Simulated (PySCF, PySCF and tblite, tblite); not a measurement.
# C5H6F4O: conformers and averaged spectra

Aim: find the conformers of C5H6F4O (`CC(=O)C(F)(F)CC(F)F`), weigh them, and average their properties.

Computed with tblite 0.8.0 (tight binding) and PySCF 2.14.0 (DFT, with response routines of our own); each step states its level. Atoms count from 0 throughout.

### Step 1. The starting structure

16 atoms, charge 0, multiplicity 1; geometry from: MMFF94s geometry.

Bonds of the start (Å): C0–C1 1.51, C0–H10 1.10, C0–H11 1.09, C0–H12 1.08, C1–C3 1.52, C1–O2 1.25, C3–C6 1.51, C3–F4 1.35, C3–F5 1.36, C6–C7 1.50, C6–H13 1.10, C6–H14 1.10, C7–F8 1.36, C7–F9 1.35, C7–H15 1.09.

### Step 2. GFN2-xTB relaxation, conformer 1

Job settings and geometry (Å):

```
{"job": {"xc": "GFN2-xTB", "basis": "xTB", "kind": "relax"}, "charge": 0, "multiplicity": 1}
C      2.585600     0.249200    -0.571600
C      1.363300    -0.517100    -0.123700
O      1.484200    -1.685300     0.293100
C      0.032400     0.218200    -0.230000
F     -0.286100     0.419600    -1.525000
F      0.119900     1.447200     0.336200
C     -1.089700    -0.560400     0.424700
C     -2.376700     0.197000     0.285400
F     -3.390800    -0.581100     0.759500
F     -2.366700     1.305300     1.056200
H      2.455600     0.528600    -1.622400
H      2.692100     1.142900     0.047900
H      3.467000    -0.366400    -0.458100
H     -1.193900    -1.553000    -0.034600
H     -0.883800    -0.708300     1.495200
H     -2.620200     0.472500    -0.737400
```

Started as:

```bash
OMP_NUM_THREADS=1 python ens_run.py task.json out
```

The driver reads the study from task.json and runs its stages one after another.

What it wrote:

```text
step      E/eV     max force
  0    -999.93167    3.563
  1   -1000.00299    4.046
  2   -1000.09008    0.541
  3   -1000.10056    0.297
  4   -1000.11742    0.313
  5   -1000.12299    0.284
  6   -1000.12885    0.165
  7   -1000.13161    0.128
  8   -1000.13403    0.143
  9   -1000.13573    0.103
 10   -1000.13726    0.083
 11   -1000.13853    0.087
 12   -1000.13984    0.114
 13   -1000.14109    0.101
 14   -1000.14209    0.074
 15   -1000.14277    0.057
 16   -1000.14323    0.052
 17   -1000.14355    0.041
 18   -1000.14381    0.037
 19   -1000.14381    0.036
 20   -1000.14392    0.032
 21   -1000.14416    0.030
 22   -1000.14423    0.032
 23   -1000.14446    0.038
 24   -1000.14466    0.057
 25   -1000.14493    0.055
 26   -1000.14525    0.051
 27   -1000.14567    0.054
 28   -1000.14615    0.049
 29   -1000.14664    0.055
 30   -1000.14714    0.062
 31   -1000.14767    0.055
 32   -1000.14813    0.058
 33   -1000.14851    0.057
 34   -1000.14883    0.048
 35   -1000.14915    0.048
 36   -1000.14948    0.043
 37   -1000.14980    0.044
 38   -1000.15010    0.038
 39   -1000.15037    0.037
 40   -1000.15055    0.026
 41   -1000.15065    0.019
 42   -1000.15071    0.016
 43   -1000.15076    0.022
 44   -1000.15082    0.020
 45   -1000.15087    0.016
 46   -1000.15090    0.012
 47   -1000.15092    0.010
 48   -1000.15094    0.011
 49   -1000.15096    0.009
 50   -1000.15097    0.009
 51   -1000.15098    0.008
 52   -1000.15099    0.008
 53   -1000.15100    0.007
 54   -1000.15101    0.005
 55   -1000.15101    0.006
 56   -1000.15102    0.006
 57   -1000.15102    0.007
 58   -1000.15103    0.008
 59   -1000.15104    0.009
 60   -1000.15106    0.008
 61   -1000.15107    0.010
 62   -1000.15109    0.013
 63   -1000.15111    0.017
 64   -1000.15115    0.020
 65   -1000.15120    0.019
 66   -1000.15123    0.014
 67   -1000.15125    0.011
 68   -1000.15127    0.010
 69   -1000.15129    0.011
 70   -1000.15130    0.010
 71   -1000.15131    0.009
 72   -1000.15132    0.009
 73   -1000.15133    0.009
 74   -1000.15135    0.006
 75   -1000.15135    0.007
 76   -1000.15136    0.005
 77   -1000.15136    0.005
 78   -1000.15137    0.005
```

The energy fell by 0.220 eV, and the atoms moved 0.12 Å (root mean square).

GFN2-xTB relaxation, conformer 2:

Job settings and geometry (Å):

```
{"job": {"xc": "GFN2-xTB", "basis": "xTB", "kind": "relax"}, "charge": 0, "multiplicity": 1}
C     -1.875400     1.107400     0.573400
C     -1.246800     0.089000    -0.330300
O     -1.548700    -0.010200    -1.505800
C     -0.234000    -0.847600     0.328200
F     -0.776700    -2.103900     0.484500
F      0.080700    -0.465900     1.604300
C      1.046200    -0.990100    -0.460700
C      1.880300     0.260200    -0.317900
F      2.976300     0.147400    -1.111000
F      1.175300     1.329800    -0.758000
H     -2.586100     1.717800    -0.006900
H     -2.435500     0.603100     1.375900
H     -1.120100     1.764600     1.004400
H      1.628900    -1.850800    -0.097200
H      0.827600    -1.186900    -1.510300
H      2.200400     0.445100     0.715900
```

What it wrote:

```text
step      E/eV     max force
  0   -1000.06349    1.826
  1   -1000.10370    2.002
  2   -1000.13284    0.325
  3   -1000.14029    0.280
  4   -1000.15181    0.188
  5   -1000.15489    0.145
  6   -1000.15729    0.119
  7   -1000.15876    0.091
  8   -1000.16023    0.081
  9   -1000.16110    0.065
 10   -1000.16163    0.056
 11   -1000.16203    0.049
 12   -1000.16243    0.050
 13   -1000.16277    0.048
 14   -1000.16303    0.035
 15   -1000.16303    0.035
 16   -1000.16313    0.029
 17   -1000.16328    0.052
 18   -1000.16333    0.048
 19   -1000.16338    0.042
 20   -1000.16357    0.018
 21   -1000.16361    0.016
 22   -1000.16370    0.019
 23   -1000.16374    0.019
 24   -1000.16380    0.021
 25   -1000.16386    0.025
 26   -1000.16393    0.022
 27   -1000.16400    0.025
 28   -1000.16408    0.021
 29   -1000.16417    0.022
 30   -1000.16425    0.023
 31   -1000.16432    0.025
 32   -1000.16440    0.026
 33   -1000.16450    0.025
 34   -1000.16461    0.028
 35   -1000.16474    0.029
 36   -1000.16492    0.038
 37   -1000.16517    0.038
 38   -1000.16548    0.047
 39   -1000.16577    0.044
 40   -1000.16596    0.030
 41   -1000.16611    0.032
 42   -1000.16620    0.020
 43   -1000.16624    0.013
 44   -1000.16627    0.012
 45   -1000.16629    0.014
 46   -1000.16632    0.016
 47   -1000.16634    0.014
 48   -1000.16637    0.011
 49   -1000.16639    0.011
 50   -1000.16640    0.011
 51   -1000.16642    0.009
 52   -1000.16643    0.010
 53   -1000.16645    0.013
 54   -1000.16647    0.015
 55   -1000.16649    0.009
 56   -1000.16650    0.007
 57   -1000.16650    0.006
 58   -1000.16651    0.008
 59   -1000.16652    0.006
 60   -1000.16652    0.005
 61   -1000.16652    0.005
 62   -1000.16653    0.005
 63   -1000.16653    0.005
 64   -1000.16654    0.006
 65   -1000.16654    0.006
 66   -1000.16655    0.005
 67   -1000.16655    0.004
```

Relaxing gained 0.103 eV and moved the atoms by 0.09 Å on average (rms).

### Step 3. GFN2-xTB relaxation, conformer 3

Job settings and geometry (Å):

```
{"job": {"xc": "GFN2-xTB", "basis": "xTB", "kind": "relax"}, "charge": 0, "multiplicity": 1}
C     -2.438600     0.225900     0.197300
C     -1.033000     0.495300    -0.241100
O     -0.651800     1.617400    -0.556800
C     -0.105700    -0.716200    -0.264700
F     -0.535600    -1.606500    -1.204500
F     -0.180300    -1.415200     0.913200
C      1.339400    -0.388700    -0.567800
C      1.962100     0.500400     0.489900
F      1.932900    -0.124700     1.692600
F      3.264900     0.674400     0.186600
H     -2.911700    -0.493800    -0.482900
H     -2.459900    -0.159500     1.222400
H     -3.024800     1.161300     0.177600
H      1.914900    -1.326600    -0.619400
H      1.426700     0.084300    -1.549200
H      1.492900     1.481200     0.595300
```

What it wrote:

```text
step      E/eV     max force
  0   -1000.02523    2.114
  1   -1000.05984    2.385
  2   -1000.09611    0.245
  3   -1000.10237    0.222
  4   -1000.11497    0.188
  5   -1000.11790    0.143
  6   -1000.12082    0.116
  7   -1000.12246    0.130
  8   -1000.12447    0.113
  9   -1000.12599    0.099
 10   -1000.12723    0.080
 11   -1000.12815    0.076
 12   -1000.12907    0.090
 13   -1000.12992    0.070
 14   -1000.13057    0.064
 15   -1000.13095    0.047
 16   -1000.13120    0.037
 17   -1000.13120    0.037
 18   -1000.13132    0.038
 19   -1000.13162    0.039
 20   -1000.13174    0.040
 21   -1000.13200    0.045
 22   -1000.13219    0.052
 23   -1000.13238    0.039
 24   -1000.13259    0.038
 25   -1000.13281    0.038
 26   -1000.13301    0.036
 27   -1000.13318    0.039
 28   -1000.13335    0.033
 29   -1000.13352    0.035
 30   -1000.13367    0.031
 31   -1000.13380    0.031
 32   -1000.13392    0.028
 33   -1000.13405    0.026
 34   -1000.13416    0.026
 35   -1000.13424    0.019
 36   -1000.13428    0.015
 37   -1000.13433    0.015
 38   -1000.13437    0.014
 39   -1000.13441    0.016
 40   -1000.13444    0.016
 41   -1000.13448    0.014
 42   -1000.13452    0.015
 43   -1000.13455    0.014
 44   -1000.13457    0.012
 45   -1000.13459    0.010
 46   -1000.13461    0.013
 47   -1000.13463    0.013
 48   -1000.13466    0.013
 49   -1000.13469    0.011
 50   -1000.13471    0.010
 51   -1000.13472    0.009
 52   -1000.13474    0.009
 53   -1000.13474    0.008
 54   -1000.13475    0.007
 55   -1000.13476    0.008
 56   -1000.13477    0.006
 57   -1000.13478    0.005
 58   -1000.13478    0.005
 59   -1000.13479    0.006
 60   -1000.13479    0.006
 61   -1000.13480    0.005
 62   -1000.13480    0.005
 63   -1000.13480    0.005
 64   -1000.13480    0.005
 65   -1000.13481    0.006
 66   -1000.13481    0.008
 67   -1000.13482    0.007
 68   -1000.13483    0.008
 69   -1000.13484    0.008
 70   -1000.13485    0.010
 71   -1000.13487    0.013
 72   -1000.13490    0.015
 73   -1000.13493    0.011
 74   -1000.13495    0.010
 75   -1000.13496    0.008
 76   -1000.13497    0.009
 77   -1000.13499    0.010
 78   -1000.13500    0.009
 79   -1000.13501    0.008
 80   -1000.13502    0.006
 81   -1000.13503    0.006
 82   -1000.13503    0.006
 83   -1000.13503    0.005
 84   -1000.13504    0.005
 85   -1000.13504    0.005
 86   -1000.13505    0.009
 87   -1000.13505    0.007
 88   -1000.13505    0.004
```

The energy fell by 0.110 eV, and the atoms moved 0.08 Å (root mean square).

**GFN2-xTB relaxation, conformer 4**

Job settings and geometry (Å):

```
{"job": {"xc": "GFN2-xTB", "basis": "xTB", "kind": "relax"}, "charge": 0, "multiplicity": 1}
C      1.855300    -0.655000     1.011600
C      1.181500     0.473000     0.243600
O      1.348300     1.639600     0.598700
C      0.290600     0.076200    -0.925200
F      0.859300    -0.951200    -1.624300
F      0.136200     1.089600    -1.813900
C     -1.087100    -0.383800    -0.505600
C     -1.790900     0.689500     0.285300
F     -3.089800     0.313100     0.442300
F     -1.274400     0.738800     1.534000
H      2.460300    -1.246800     0.330900
H      2.486400    -0.240300     1.795200
H      1.080900    -1.280300     1.489700
H     -1.669500    -0.635300    -1.397100
H     -1.027500    -1.295900     0.095800
H     -1.767200     1.677800    -0.165800
```

What it wrote:

```text
step      E/eV     max force
  0    -999.97172    3.031
  1   -1000.01354    3.254
  2   -1000.07688    0.366
  3   -1000.08568    0.287
  4   -1000.10274    0.250
  5   -1000.10796    0.213
  6   -1000.11207    0.088
  7   -1000.11311    0.077
  8   -1000.11409    0.075
  9   -1000.11478    0.077
 10   -1000.11532    0.060
 11   -1000.11568    0.049
 12   -1000.11606    0.064
 13   -1000.11654    0.059
 14   -1000.11708    0.052
 15   -1000.11756    0.043
 16   -1000.11793    0.047
 17   -1000.11822    0.048
 18   -1000.11851    0.054
 19   -1000.11881    0.049
 20   -1000.11914    0.051
 21   -1000.11949    0.052
 22   -1000.11985    0.042
 23   -1000.12017    0.050
 24   -1000.12046    0.048
 25   -1000.12076    0.054
 26   -1000.12115    0.059
 27   -1000.12167    0.057
 28   -1000.12231    0.091
 29   -1000.12304    0.105
 30   -1000.12382    0.085
 31   -1000.12463    0.067
 32   -1000.12535    0.060
 33   -1000.12598    0.059
 34   -1000.12660    0.068
 35   -1000.12722    0.057
 36   -1000.12777    0.067
 37   -1000.12821    0.055
 38   -1000.12863    0.048
 39   -1000.12904    0.045
 40   -1000.12939    0.096
 41   -1000.12976    0.053
 42   -1000.13017    0.039
 43   -1000.13017    0.039
 44   -1000.13029    0.037
 45   -1000.13050    0.068
 46   -1000.13060    0.049
 47   -1000.13072    0.054
 48   -1000.13093    0.028
 49   -1000.13101    0.025
 50   -1000.13114    0.031
 51   -1000.13122    0.029
 52   -1000.13132    0.028
 53   -1000.13141    0.030
 54   -1000.13149    0.023
 55   -1000.13154    0.019
 56   -1000.13158    0.015
 57   -1000.13162    0.016
 58   -1000.13166    0.021
 59   -1000.13170    0.020
 60   -1000.13173    0.014
 61   -1000.13176    0.014
 62   -1000.13180    0.014
 63   -1000.13183    0.016
 64   -1000.13187    0.013
 65   -1000.13189    0.013
 66   -1000.13192    0.012
 67   -1000.13194    0.013
 68   -1000.13196    0.010
 69   -1000.13198    0.010
 70   -1000.13201    0.012
 71   -1000.13203    0.012
 72   -1000.13204    0.012
 73   -1000.13206    0.008
 74   -1000.13207    0.013
 75   -1000.13209    0.013
 76   -1000.13211    0.011
 77   -1000.13214    0.012
 78   -1000.13216    0.013
 79   -1000.13218    0.015
 80   -1000.13221    0.014
 81   -1000.13224    0.014
 82   -1000.13227    0.015
 83   -1000.13230    0.014
 84   -1000.13233    0.012
 85   -1000.13235    0.009
 86   -1000.13236    0.009
 87   -1000.13237    0.010
 88   -1000.13239    0.009
 89   -1000.13239    0.007
 90   -1000.13240    0.009
 91   -1000.13241    0.009
 92   -1000.13243    0.012
 93   -1000.13244    0.011
 94   -1000.13246    0.010
 95   -1000.13247    0.010
 96   -1000.13248    0.009
 97   -1000.13249    0.007
 98   -1000.13250    0.008
 99   -1000.13251    0.008
100   -1000.13252    0.009
101   -1000.13253    0.009
102   -1000.13254    0.008
103   -1000.13255    0.007
104   -1000.13255    0.006
105   -1000.13256    0.007
106   -1000.13256    0.008
107   -1000.13257    0.011
108   -1000.13258    0.013
109   -1000.13259    0.010
110   -1000.13260    0.010
111   -1000.13262    0.009
112   -1000.13263    0.010
113   -1000.13263    0.008
114   -1000.13263    0.009
115   -1000.13264    0.005
116   -1000.13264    0.005
117   -1000.13264    0.006
118   -1000.13264    0.004
119   -1000.13264    0.002
```

Gain 0.161 eV; displacement 0.19 Å root mean square.

### Step 4. GFN2-xTB relaxation, conformer 5

Job settings and geometry (Å):

```
{"job": {"xc": "GFN2-xTB", "basis": "xTB", "kind": "relax"}, "charge": 0, "multiplicity": 1}
C      2.047100    -0.778900     0.411600
C      1.031400     0.327300     0.632400
O      0.927900     0.853000     1.752100
C      0.214600     0.768400    -0.575800
F      0.437700    -0.027300    -1.650400
F      0.594700     2.015200    -0.962200
C     -1.270600     0.820500    -0.281600
C     -1.829800    -0.549300    -0.013600
F     -1.676700    -1.345400    -1.105900
F     -1.182600    -1.161600     1.000900
H      2.770800    -0.453400    -0.329500
H      2.551300    -1.008800     1.350200
H      1.518300    -1.674100     0.076400
H     -1.454000     1.468500     0.580100
H     -1.785300     1.267100    -1.139200
H     -2.902600    -0.512000     0.243100
```

What it wrote:

```text
step      E/eV     max force
  0    -999.93540    3.391
  1    -999.99164    3.678
  2   -1000.06761    0.484
  3   -1000.07662    0.334
  4   -1000.09208    0.223
  5   -1000.09670    0.205
  6   -1000.10176    0.131
  7   -1000.10378    0.104
  8   -1000.10576    0.116
  9   -1000.10719    0.096
 10   -1000.10850    0.077
 11   -1000.10950    0.073
 12   -1000.11037    0.088
 13   -1000.11100    0.063
 14   -1000.11141    0.051
 15   -1000.11171    0.048
 16   -1000.11195    0.041
 17   -1000.11215    0.036
 18   -1000.11215    0.036
 19   -1000.11225    0.029
 20   -1000.11238    0.052
 21   -1000.11245    0.023
 22   -1000.11253    0.043
 23   -1000.11264    0.049
 24   -1000.11270    0.032
 25   -1000.11279    0.033
 26   -1000.11288    0.044
 27   -1000.11297    0.036
 28   -1000.11304    0.029
 29   -1000.11312    0.031
 30   -1000.11322    0.052
 31   -1000.11333    0.052
 32   -1000.11342    0.035
 33   -1000.11350    0.025
 34   -1000.11357    0.036
 35   -1000.11364    0.036
 36   -1000.11370    0.028
 37   -1000.11375    0.020
 38   -1000.11378    0.017
 39   -1000.11381    0.017
 40   -1000.11383    0.019
 41   -1000.11386    0.025
 42   -1000.11389    0.024
 43   -1000.11393    0.024
 44   -1000.11396    0.016
 45   -1000.11398    0.012
 46   -1000.11399    0.017
 47   -1000.11401    0.022
 48   -1000.11403    0.017
 49   -1000.11406    0.013
 50   -1000.11408    0.014
 51   -1000.11411    0.021
 52   -1000.11413    0.019
 53   -1000.11414    0.009
 54   -1000.11415    0.008
 55   -1000.11416    0.014
 56   -1000.11418    0.016
 57   -1000.11419    0.011
 58   -1000.11420    0.007
 59   -1000.11421    0.010
 60   -1000.11422    0.018
 61   -1000.11424    0.020
 62   -1000.11426    0.014
 63   -1000.11429    0.014
 64   -1000.11432    0.019
 65   -1000.11435    0.029
 66   -1000.11439    0.025
 67   -1000.11441    0.014
 68   -1000.11443    0.011
 69   -1000.11445    0.022
 70   -1000.11448    0.029
 71   -1000.11452    0.026
 72   -1000.11457    0.022
 73   -1000.11461    0.018
 74   -1000.11464    0.020
 75   -1000.11467    0.020
 76   -1000.11469    0.016
 77   -1000.11473    0.019
 78   -1000.11476    0.019
 79   -1000.11480    0.018
 80   -1000.11482    0.012
 81   -1000.11484    0.011
 82   -1000.11485    0.010
 83   -1000.11486    0.012
 84   -1000.11487    0.010
 85   -1000.11488    0.009
 86   -1000.11489    0.011
 87   -1000.11490    0.008
 88   -1000.11492    0.012
 89   -1000.11493    0.009
 90   -1000.11494    0.010
 91   -1000.11495    0.011
 92   -1000.11496    0.010
 93   -1000.11498    0.009
 94   -1000.11499    0.008
 95   -1000.11501    0.009
 96   -1000.11502    0.011
 97   -1000.11503    0.010
 98   -1000.11505    0.010
 99   -1000.11507    0.010
100   -1000.11508    0.010
101   -1000.11510    0.011
102   -1000.11513    0.014
103   -1000.11516    0.016
104   -1000.11519    0.016
105   -1000.11522    0.013
106   -1000.11525    0.014
107   -1000.11529    0.026
108   -1000.11535    0.030
109   -1000.11540    0.021
110   -1000.11543    0.014
111   -1000.11544    0.013
112   -1000.11546    0.011
113   -1000.11547    0.006
114   -1000.11548    0.006
115   -1000.11548    0.007
116   -1000.11549    0.005
117   -1000.11549    0.004
```

The energy fell by 0.180 eV, and the atoms moved 0.12 Å (root mean square).

### Step 5. Shieldings, conformer 1: B97-2/pcSseg-1 in water

Job settings and geometry (Å):

```
{"job": {"xc": "B97-2", "basis": "pcSseg-1", "solvent": "water", "kind": "nmr", "pop": true}, "charge": 0, "multiplicity": 1}
C      2.579086     0.226158    -0.600053
C      1.422029    -0.560218    -0.091990
O      1.455064    -1.669702     0.358559
C      0.061188     0.198613    -0.207035
F     -0.210623     0.368701    -1.538934
F      0.211481     1.460586     0.279051
C     -1.087021    -0.528092     0.475327
C     -2.417590     0.197395     0.296870
F     -3.440909    -0.656942     0.533527
F     -2.549355     1.198717     1.193216
H      2.374989     0.555846    -1.618138
H      2.698505     1.119973     0.012238
H      3.485356    -0.371371    -0.568079
H     -1.168280    -1.526156     0.041733
H     -0.865747    -0.622512     1.540199
H     -2.555772     0.617947    -0.711030
```

What it wrote:

```text
coarse grid: 14584 points
cycle   1  E = -668.1312946401  dE =  1.478e+00  |g| = 1.248e+00  |ddm| = 3.497e+00
cycle   2  E = -667.5447585465  dE =  5.865e-01  |g| = 2.218e+00  |ddm| = 2.430e+00
cycle   3  E = -668.3846458235  dE = -8.399e-01  |g| = 2.652e-01  |ddm| = 1.842e+00
cycle   4  E = -668.3965325802  dE = -1.189e-02  |g| = 1.030e-01  |ddm| = 2.313e-01
cycle   5  E = -668.3982036859  dE = -1.671e-03  |g| = 2.281e-02  |ddm| = 7.719e-02
cycle   6  E = -668.3983097415  dE = -1.061e-04  |g| = 5.521e-03  |ddm| = 1.961e-02
cycle   7  E = -668.3983153180  dE = -5.576e-06  |g| = 1.480e-03  |ddm| = 4.179e-03
final grid: 145896 points
cycle   8  E = -668.4790490242  dE = -8.331e-05  |g| = 1.460e-02  |ddm| = 3.523e-02
cycle   9  E = -668.4790127670  dE =  3.626e-05  |g| = 2.099e-02  |ddm| = 2.122e-02
cycle  10  E = -668.4790771113  dE = -6.434e-05  |g| = 2.520e-03  |ddm| = 1.390e-02
cycle  11  E = -668.4790782390  dE = -1.128e-06  |g| = 4.945e-04  |ddm| = 1.862e-03
cycle  12  E = -668.4790782756  dE = -3.664e-08  |g| = 1.747e-04  |ddm| = 3.950e-04
cycle  13  E = -668.4790782821  dE = -6.501e-09  |g| = 2.311e-05  |ddm| = 1.565e-04
cycle  14  E = -668.4790782822  dE = -8.981e-11  |g| = 8.468e-06  |ddm| = 1.889e-05
converged SCF energy = -668.4790782822

GIAO shielding tensors (ppm)
atom      isotropic    diamagn.    paramagn.     s11        s22        s33       span
  0 C      161.288     250.811     -89.523    139.755    153.686    190.424     50.669
  1 C      -19.662     251.505    -271.167   -113.703    -33.214     87.932    201.635
  2 O     -271.023     402.275    -673.298   -791.253   -373.313    351.498   1142.751
  3 C       65.213     247.861    -182.648     46.387     67.493     81.761     35.373
  4 F      298.959     477.994    -179.035    195.120    338.847    362.911    167.791
  5 F      300.194     478.307    -178.112    208.412    338.215    353.956    145.544
  6 C      145.294     251.332    -106.038    136.263    141.320    158.300     22.038
  7 C       66.548     242.307    -175.759     46.251     65.976     87.417     41.165
  8 F      314.102     468.628    -154.527    195.289    337.365    409.651    214.361
  9 F      304.462     472.737    -168.275    212.463    328.440    372.483    160.020
 10 H       28.730      28.622       0.108     24.422     29.454     32.314      7.892
 11 H       28.721      28.752      -0.031     24.222     29.302     32.638      8.416
 12 H       29.617      26.791       2.826     25.982     27.531     35.337      9.355
 13 H       28.936      31.155      -2.219     24.454     29.098     33.256      8.802
 14 H       29.080      30.836      -1.756     25.791     28.854     32.596      6.805
 15 H       24.972      28.100      -3.128     22.279     25.813     26.824      4.545
```

Wall time 36 s (1 thread of Arm Neoverse V1, shared host).

This run: HOMO -7.72 eV, LUMO -1.36 eV; dipole 2.94 D.

(Part 1 of 3 ends here.)
